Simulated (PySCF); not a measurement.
# CCSD(T)/STO-3G run of SnH2 (SMILES [H][Sn][H])

Aim: the energy change on altering one bond length of SnH2 at CCSD(T)/STO-3G, from 2 runs. 

The results are computed with PySCF 2.14.0.

10 further runs of the same task are left out: 1 that didn't finish, 9 set aside as unsound or not needed.

**1. The structure to begin with**

SnH2: 3 atoms, total charge 0, spin state singlet. SMILES: `[H][Sn][H]`. Geometry: a GFN2-xTB relaxation, a rough one for these elements and not checked as a minimum.

Bond lengths: Sn1–H2 1.800 Å, Sn1–H3 1.800 Å. Angles: H2–Sn1–H3 87.0°.

**2. The energy at CCSD(T)/STO-3G**

calc.py

```python
from pyscf import gto, cc

molecule = gto.M(
    atom='''
Sn     0.009751    -0.016743    -1.644194
H      2.336609    -0.033580     0.836790
H     -2.346360     0.050323     0.807404
''',
    unit='bohr',
    basis='sto-3g',
    spin=0,
    verbose=4,
    charge=0,
    max_memory=1860,
)

mf = molecule.RHF()
mf.conv_tol = 1e-10
mf.kernel()
if not mf.converged:
    mf = mf.newton().run(mf.mo_coeff, mf.mo_occ)

mycc = cc.CCSD(mf, frozen=18)
mycc.kernel()
e_t = mycc.ccsd_t()
e_final = mycc.e_tot + e_t
print('E = %.10f Eh' % e_final)
```

The run is started by

```bash
$ OMP_NUM_THREADS=1 python calc.py
```

Log:

```text
PySCF version 2.14.0

[INPUT] num. atoms = 3
[INPUT] num. electrons = 52
[INPUT] charge = 0
[INPUT] spin (= nelec alpha-beta = 2S) = 0
[INPUT] symmetry False subgroup None
[INPUT] Mole.unit = bohr
[INPUT] Symbol           X                Y                Z      unit          X                Y                Z       unit  Magmom
[INPUT]  1 Sn     0.005160006984  -0.008860014042  -0.870069995131 AA    0.009751000000  -0.016743000000  -1.644194000000 Bohr   0.0
[INPUT]  2 H      1.236480233631  -0.017769770743   0.442810198326 AA    2.336609000000  -0.033580000000   0.836790000000 Bohr   0.0
[INPUT]  3 H     -1.241640240614   0.026629784785   0.427259796806 AA   -2.346360000000   0.050323000000   0.807404000000 Bohr   0.0

nuclear repulsion = 29.6151434642835
number of shells = 13
number of NR pGTOs = 87
number of NR cGTOs = 29
basis = sto-3g
ecp = {}

******** <class 'pyscf.scf.hf.RHF'> ********
method = RHF
initial guess = minao
damping factor = 0
level_shift factor = 0
DIIS = <class 'pyscf.scf.diis.CDIIS'>
diis_start_cycle = 1
diis_space = 8
diis_damp = 0
SCF conv_tol = 1e-10
SCF conv_tol_grad = None
SCF max_cycles = 50
direct_scf = True
direct_scf_tol = 1e-13
Set gradient conv threshold to 1e-05
Initial guess from minao.
init E= -5947.0772282853
  HOMO = -0.472228697272785  LUMO = -0.319400872266677  gap/eV = 4.15866
cycle= 1 E= -5964.34744253609  delta_E= -17.3  |g|= 0.264  |ddm|= 1.93
  HOMO = -0.16595734868345  LUMO = 0.187782594422087  gap/eV = 9.62575
cycle= 2 E= -5964.37226215862  delta_E= -0.0248  |g|= 0.0244  |ddm|= 0.43
  HOMO = -0.188575448612853  LUMO = 0.165050666932774  gap/eV = 9.62266
cycle= 3 E= -5964.37263710929  delta_E= -0.000375  |g|= 0.00489  |ddm|= 0.0698
  HOMO = -0.187818104768892  LUMO = 0.165743422688318  gap/eV = 9.62090
cycle= 4 E= -5964.37265690158  delta_E= -1.98e-05  |g|= 0.000457  |ddm|= 0.0201
  HOMO = -0.187919577928394  LUMO = 0.165656424389057  gap/eV = 9.62129
cycle= 5 E= -5964.37265708238  delta_E= -1.81e-07  |g|= 5.85e-05  |ddm|= 0.00173
  HOMO = -0.187921849247126  LUMO = 0.165661078102186  gap/eV = 9.62148
cycle= 6 E= -5964.37265708529  delta_E= -2.91e-09  |g|= 4.67e-06  |ddm|= 0.000198
  HOMO = -0.187921256749564  LUMO = 0.165661672638782  gap/eV = 9.62148
cycle= 7 E= -5964.3726570853  delta_E= -6.37e-12  |g|= 9.85e-07  |ddm|= 1.22e-05
  HOMO = -0.187921336740714  LUMO = 0.165661604213421  gap/eV = 9.62148
Extra cycle  E= -5964.3726570853  delta_E= -6.37e-12  |g|= 3.91e-07  |ddm|= 1.78e-06
converged SCF energy = -5964.3726570853

******** <class 'pyscf.cc.ccsd.CCSD'> ********
CC2 = 0
CCSD nocc = 8, nmo = 11
frozen orbitals 18
max_cycle = 50
direct = 0
conv_tol = 1e-07
conv_tol_normt = 1e-05
diis_space = 6
diis_start_cycle = 0
diis_start_energy_diff = 1e+09
Init t2, MP2 energy = -5964.40577841739  E_corr(MP2) -0.0331213320917089
Init E_corr(CCSD) = -0.0331213320917847
cycle = 1  E_corr(CCSD) = -0.0448560297051331  dE = -0.0117346976  norm(t1,t2) = 0.0550543
cycle = 2  E_corr(CCSD) = -0.0495646665358227  dE = -0.00470863683  norm(t1,t2) = 0.0260132
cycle = 3  E_corr(CCSD) = -0.053480498416489  dE = -0.00391583188  norm(t1,t2) = 0.013306
cycle = 4  E_corr(CCSD) = -0.0533263442041565  dE = 0.000154154212  norm(t1,t2) = 0.00222017
cycle = 5  E_corr(CCSD) = -0.0533287269094244  dE = -2.38270527e-06  norm(t1,t2) = 0.000370357
cycle = 6  E_corr(CCSD) = -0.0533166334483609  dE = 1.20934611e-05  norm(t1,t2) = 9.4051e-05
cycle = 7  E_corr(CCSD) = -0.053316799218317  dE = -1.65769956e-07  norm(t1,t2) = 3.07745e-05
cycle = 8  E_corr(CCSD) = -0.0533171034623173  dE = -3.04244e-07  norm(t1,t2) = 6.36842e-06
cycle = 9  E_corr(CCSD) = -0.0533169547431089  dE = 1.48719208e-07  norm(t1,t2) = 1.60249e-06
cycle = 10  E_corr(CCSD) = -0.0533169479439454  dE = 6.7991635e-09  norm(t1,t2) = 1.92718e-07
CCSD converged
E(CCSD) = -5964.425974033247  E_corr = -0.05331694794394539
CCSD(T) correction = -0.000150373325806454
E = -5964.4261244066 Eh
```

Wall time 0.5 s (1 thread of AMD EPYC 9R45 (Zen 5), shared host); peak memory 0.12 GiB.

**3. The distorted shape, same level**

job.py

```python
from pyscf import gto, scf, cc

mol = gto.M(
    atom='''
Sn    -0.455672    -0.013375    -2.140446
H      2.336609    -0.033580     0.836790
H     -2.811782     0.053691     0.311153
''',
    verbose=4,
    spin=0,
    basis='sto-3g',
    max_memory=1860,
    unit='bohr',
    charge=0,
)

myscf = scf.RHF(mol)
myscf.conv_tol = 1e-10
myscf.kernel()
if not myscf.converged:
    myscf = myscf.newton().run(myscf.mo_coeff, myscf.mo_occ)

mycc = cc.CCSD(myscf, frozen=18)
mycc.kernel()
e_t = mycc.ccsd_t()
e_final = mycc.e_tot + e_t
print(f'total energy: {e_final:.8f} hartree')
```

The run is started by

```bash
$ OMP_NUM_THREADS=1 python job.py
```

Log:

```text
PySCF version 2.14.0

[INPUT] num. atoms = 3
[INPUT] num. electrons = 52
[INPUT] charge = 0
[INPUT] spin (= nelec alpha-beta = 2S) = 0
[INPUT] symmetry False subgroup None
[INPUT] Mole.unit = bohr
[INPUT] Symbol           X                Y                Z      unit          X                Y                Z       unit  Magmom
[INPUT]  1 Sn    -0.241131238054  -0.007077745196  -1.132675244405 AA   -0.455672000000  -0.013375000000  -2.140446000000 Bohr   0.0
[INPUT]  2 H      1.236480233631  -0.017769770743   0.442810198326 AA    2.336609000000  -0.033580000000   0.836790000000 Bohr   0.0
[INPUT]  3 H     -1.487930956475   0.028412053632   0.164655076709 AA   -2.811782000000   0.053691000000   0.311153000000 Bohr   0.0

nuclear repulsion = 27.1446805615307
number of shells = 13
number of NR pGTOs = 87
number of NR cGTOs = 29
basis = sto-3g
ecp = {}

******** <class 'pyscf.scf.hf.RHF'> ********
method = RHF
initial guess = minao
damping factor = 0
level_shift factor = 0
DIIS = <class 'pyscf.scf.diis.CDIIS'>
diis_start_cycle = 1
diis_space = 8
diis_damp = 0
SCF conv_tol = 1e-10
SCF conv_tol_grad = None
SCF max_cycles = 50
direct_scf = True
direct_scf_tol = 1e-13
Set gradient conv threshold to 1e-05
Initial guess from minao.
init E= -5946.9589135115
  HOMO = -0.457260130737939  LUMO = -0.319024718286513  gap/eV = 3.76158
cycle= 1 E= -5964.29191150154  delta_E= -17.3  |g|= 0.273  |ddm|= 1.92
  HOMO = -0.163364652801075  LUMO = 0.192291205709684  gap/eV = 9.67789
cycle= 2 E= -5964.32293336402  delta_E= -0.031  |g|= 0.0266  |ddm|= 0.512
  HOMO = -0.189670802918768  LUMO = 0.157918913186301  gap/eV = 9.45840
cycle= 3 E= -5964.32352036978  delta_E= -0.000587  |g|= 0.00652  |ddm|= 0.0893
  HOMO = -0.188698150814381  LUMO = 0.160185011425414  gap/eV = 9.49359
cycle= 4 E= -5964.32356147697  delta_E= -4.11e-05  |g|= 0.00105  |ddm|= 0.0256
  HOMO = -0.188918616845867  LUMO = 0.159876299500927  gap/eV = 9.49119
cycle= 5 E= -5964.32356274272  delta_E= -1.27e-06  |g|= 0.000154  |ddm|= 0.00482
  HOMO = -0.18892430683214  LUMO = 0.15989584057364  gap/eV = 9.49188
cycle= 6 E= -5964.32356277014  delta_E= -2.74e-08  |g|= 1.33e-05  |ddm|= 0.00065
  HOMO = -0.188924937972127  LUMO = 0.159895081220707  gap/eV = 9.49188
cycle= 7 E= -5964.32356277032  delta_E= -1.84e-10  |g|= 2.59e-06  |ddm|= 4.37e-05
  HOMO = -0.188924927648084  LUMO = 0.159895141898585  gap/eV = 9.49188
cycle= 8 E= -5964.32356277032  delta_E= 9.09e-13  |g|= 1.57e-07  |ddm|= 1.02e-05
  HOMO = -0.188924924747476  LUMO = 0.159895140620772  gap/eV = 9.49188
Extra cycle  E= -5964.32356277033  delta_E= -4.55e-12  |g|= 5.7e-08  |ddm|= 3.18e-07
converged SCF energy = -5964.32356277033

******** <class 'pyscf.cc.ccsd.CCSD'> ********
CC2 = 0
CCSD nocc = 8, nmo = 11
frozen orbitals 18
max_cycle = 50
direct = 0
conv_tol = 1e-07
conv_tol_normt = 1e-05
diis_space = 6
diis_start_cycle = 0
diis_start_energy_diff = 1e+09
Init t2, MP2 energy = -5964.36374915891  E_corr(MP2) -0.0401863885803769
Init E_corr(CCSD) = -0.0401863885803785
cycle = 1  E_corr(CCSD) = -0.0552366819665298  dE = -0.0150502934  norm(t1,t2) = 0.0646764
cycle = 2  E_corr(CCSD) = -0.0615660031588494  dE = -0.00632932119  norm(t1,t2) = 0.0304678
cycle = 3  E_corr(CCSD) = -0.0669583248042673  dE = -0.00539232165  norm(t1,t2) = 0.0152434
cycle = 4  E_corr(CCSD) = -0.0668890157114067  dE = 6.93090929e-05  norm(t1,t2) = 0.00246889
cycle = 5  E_corr(CCSD) = -0.0669254068363635  dE = -3.6391125e-05  norm(t1,t2) = 0.000479944
cycle = 6  E_corr(CCSD) = -0.0669123604535124  dE = 1.30463829e-05  norm(t1,t2) = 0.000101533
cycle = 7  E_corr(CCSD) = -0.0669127056468544  dE = -3.45193342e-07  norm(t1,t2) = 3.17219e-05
cycle = 8  E_corr(CCSD) = -0.0669143091732203  dE = -1.60352637e-06  norm(t1,t2) = 9.09337e-06
cycle = 9  E_corr(CCSD) = -0.06691430725291  dE = 1.92031037e-09  norm(t1,t2) = 2.4024e-06
CCSD converged
E(CCSD) = -5964.390477077578  E_corr = -0.06691430725290998
CCSD(T) correction = -0.000179331146530158
total energy: -5964.39065641 hartree
```

Run time: 0.48 s. Hardware: 1 thread of AMD EPYC 9R45 (Zen 5), shared host; peak memory 0.1 GiB.

**4. Summary of results**

At CCSD(T)/STO-3G, 18 core orbitals frozen:

| quantity | value |
| --- | --- |
| first shape: total energy | -5964.42612 Eh |
| first shape: dipole moment (Hartree–Fock density) | 0.08 D |
| first shape: HOMO energy (Hartree–Fock orbitals) | -5.11 eV |
| first shape: LUMO energy (Hartree–Fock orbitals) | 4.51 eV |
| first shape: HOMO–LUMO gap (Hartree–Fock orbitals) | 9.62 eV |
| first shape: correlation energy (18 core orbitals frozen) | -53.5 mEh |
| first shape: (T) correction | -0.15 mEh |
| first shape: T1 diagnostic | 0.007 |
| distorted shape: total energy | -5964.39066 Eh |
| distorted shape: dipole moment (Hartree–Fock density) | 0.83 D |
| distorted shape: HOMO energy (Hartree–Fock orbitals) | -5.14 eV |
| distorted shape: LUMO energy (Hartree–Fock orbitals) | 4.35 eV |
| distorted shape: HOMO–LUMO gap (Hartree–Fock orbitals) | 9.49 eV |
| distorted shape: correlation energy (18 core orbitals frozen) | -67.1 mEh |
| distorted shape: (T) correction | -0.18 mEh |
| distorted shape: T1 diagnostic | 0.010 |
| energy change with the Sn1–H2 bond stretched from 1.800 to 2.160 Å | 0.965 eV |

**Reading.** With the Sn1–H2 bond stretched from 1.800 to 2.160 Å the energy rises by 0.97 eV (93.1 kJ/mol). The first shape isn't relaxed at this level, so the change isn't measured from a minimum. The minimal basis adds a large error of its own. The triples (first shape) make up 0.3 % of the correlation energy. Relativity is left out (first shape) although the molecule holds a heavy atom. Mulliken charges (distorted shape) of the mean-field density run from -0.25 on H2 to +0.48 on Sn1. The triples (distorted shape) make up 0.3 % of the correlation energy. Relativity is left out (distorted shape) although the molecule holds a heavy atom.
